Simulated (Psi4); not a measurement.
# ClCs (CsCl) at M06-L/def2-TZVPP (core potential)

Aim: the vertical ionisation energy of ClCs (CsCl) at M06-L/def2-TZVPP (core potential), from 2 runs. 

Program for the calculation: Psi4 1.11.

**1. The molecule**

The species is ClCs (2 atoms), typed as a singlet with charge 0. SMILES: `[Cl][Cs]`. The bond length is the measured one.

Bond lengths: Cl1–Cs2 2.906 Å.

**2. Energy and forces at M06-L/def2-TZVPP (core potential)**

clcs.xyz

```xyz
2
ClCs
Cl     0.000000     0.000000     0.000000
Cs     0.000000     0.000000     2.906272
```

clcs.py

```python
import psi4

psi4.set_memory('1600 MB')
psi4.set_num_threads(1)
psi4.core.set_output_file('run.log', False)

with open('clcs.xyz') as f:
    atoms = ''.join(f.readlines()[2:])
mol = psi4.geometry('0 1\n' + atoms + 'symmetry c1')

options = {'basis': 'def2-TZVPP', 'puream': True, 'e_convergence': 1e-09, 'd_convergence': 1e-08, 'scf_type': 'pk', 'dft_radial_points': 99, 'dft_spherical_points': 590}
psi4.set_options(options)

e, wfn = psi4.gradient('m06-l', return_wfn=True)
psi4.oeprop(wfn, 'QUADRUPOLE', 'DIPOLE', 'MAYER_INDICES')
print('gradient / Eh bohr^-1')
print(e.np.round(6))
print(f'energy = {wfn.energy():.10f} Eh')
```

On the command line:

```
python clcs.py
```

run.log, cut to the lines that bear on the results:

```text
[...]
    !!!  WARNING: ECP capability is in beta. Please check occupations closely.  !!!
[...]
  Running in c1 symmetry.
[...]
  Nuclear repulsion =   27.858408721726676
[...]
  Multiplicity = 1
[...]
  Nalpha       = 13
  Nbeta        = 13
[...]
    Number of basis functions: 78
[...]
   @RKS iter   2:  -479.48588961294234    8.60042e-01   1.36570e-02 ADIIS/DIIS
[...]
   @RKS iter  10:  -480.44396814983764   -1.33355e-10   2.45649e-08 DIIS
[...]
  @RKS Final Energy:  -480.44396814984015
[...]
  -Total Gradient:
     Atom            X                  Y                   Z
    ------   -----------------  -----------------  -----------------
       1       -0.000000002160     0.000000000002     0.004075710729
       2        0.000000002110    -0.000000000001    -0.002625182015
[...]
 Multipole Moments:
 ------------------------------------------------------------------------------------
     Multipole            Electronic (a.u.)      Nuclear  (a.u.)        Total (a.u.)
 ------------------------------------------------------------------------------------
 L = 1.  Multiply by 2.5417464519 to convert [e a0] to [Debye]
 Dipole X            :          0.0000003            0.0000000            0.0000003
 Dipole Y            :         -0.0000000            0.0000000           -0.0000000
 Dipole Z            :         67.7090510          -63.6205596            4.0884914
 Magnitude           :                                                    4.0884914
 L = 2.  Multiply by 1.3450342976 to convert [e a0^2] to [Debye ang]
 Quadrupole XX       :        -24.3207271            0.0000000          -24.3207271
 Quadrupole XY       :         -0.0000000            0.0000000           -0.0000000
[...]
```

On the terminal:

```text
gradient / Eh bohr^-1
[[-0.        0.        0.004076]
 [ 0.       -0.       -0.002625]]
energy = -480.4439681498 Eh
```

Wall time 7.2 s (1 thread of Intel Xeon 6975P-C (Granite Rapids), shared host); peak memory 0.78 GiB.

**3. The doublet cation: the energy at UM06-L/def2-TZVPP (core potential)**

calc.dat

```
memory 1600 mb

molecule geom {
  1 2
  Cl     0.00000000     0.00000000     0.00000000
  Cs     0.00000000     0.00000000     5.49205812
  units au
  symmetry c1
}

set {
  reference uks
  puream true
  e_convergence 1e-09
  d_convergence 1e-08
  scf_type pk
  dft_radial_points 99
  dft_spherical_points 590
  maxiter 200
}

E, wfn = energy('m06-l/def2-TZVPP', return_wfn=True)
oeprop(wfn, 'DIPOLE', 'MULLIKEN_CHARGES', 'QUADRUPOLE', title='M06-L')
```

On the command line:

```
psi4 -n 1 calc.dat calc.out
```

calc.out, cut to the lines that bear on the results:

```text
[...]
    !!!  WARNING: ECP capability is in beta. Please check occupations closely.  !!!
[...]
  Running in c1 symmetry.
[...]
  Nuclear repulsion =   27.858408752600745
[...]
  Multiplicity = 2
[...]
  Nalpha       = 13
  Nbeta        = 12
[...]
    Number of basis functions: 78
[...]
   @UKS iter   3:  -480.12673097423976   -2.97151e-03   3.60621e-04 ADIIS/DIIS
[...]
   @UKS iter  24:  -480.12710065177862    3.18323e-12   4.73835e-09 DIIS
[...]
   @S^2 Expected:                7.500000000E-01
[...]
 Multipole Moments:
 ------------------------------------------------------------------------------------
     Multipole            Electronic (a.u.)      Nuclear  (a.u.)        Total (a.u.)
 ------------------------------------------------------------------------------------
 L = 1.  Multiply by 2.5417464519 to convert [e a0] to [Debye]
 Dipole X            :          0.0000001            0.0000000            0.0000001
 Dipole Y            :          0.0000001            0.0000000            0.0000001
 Dipole Z            :         64.2850956          -63.6205595            0.6645360
 Magnitude           :                                                    0.6645360
 L = 2.  Multiply by 1.3450342976 to convert [e a0^2] to [Debye ang]
 Quadrupole XX       :        -21.6253134            0.0000000          -21.6253134
 Quadrupole XY       :          0.0000013            0.0000000            0.0000013
[...]
  Mulliken Charges: (a.u.)
   Center  Symbol    Alpha    Beta     Spin     Total
       1    CL     8.98796  7.98161  1.00635  0.03043
       2    CS     4.01204  4.01839 -0.00635  0.96957
   Total alpha = 13.00000, Total beta = 12.00000, Total charge =  1.00000
    Psi4 run time: 0:00:11.44
```

It took 13 s on 1 thread of Intel Xeon 6975P-C (Granite Rapids), shared host; peak memory 0.78 GiB.

**4. Summary of results**

Level: M06-L/def2-TZVPP (core potential).

```
                                          quantity          value
                        singlet ClCs: total energy  -480.44397 Eh
                       singlet ClCs: dipole moment        10.39 D
                         singlet ClCs: HOMO energy       -4.87 eV
                         singlet ClCs: LUMO energy       -1.04 eV
                       singlet ClCs: HOMO–LUMO gap        3.83 eV
                      doublet cation: total energy  -480.12710 Eh
doublet cation: HOMO energy (highest over α and β)      -13.04 eV
 doublet cation: LUMO energy (lowest over α and β)      -12.28 eV
                              doublet cation: ⟨S²⟩          0.754
vertical ionisation energy (to the doublet cation)       8.622 eV
```

**Reading.** The vertical ionisation energy comes to 8.62 eV (832 kJ/mol). The negative HOMO energy of the first species, 4.87 eV, lies 3.75 eV below that difference.
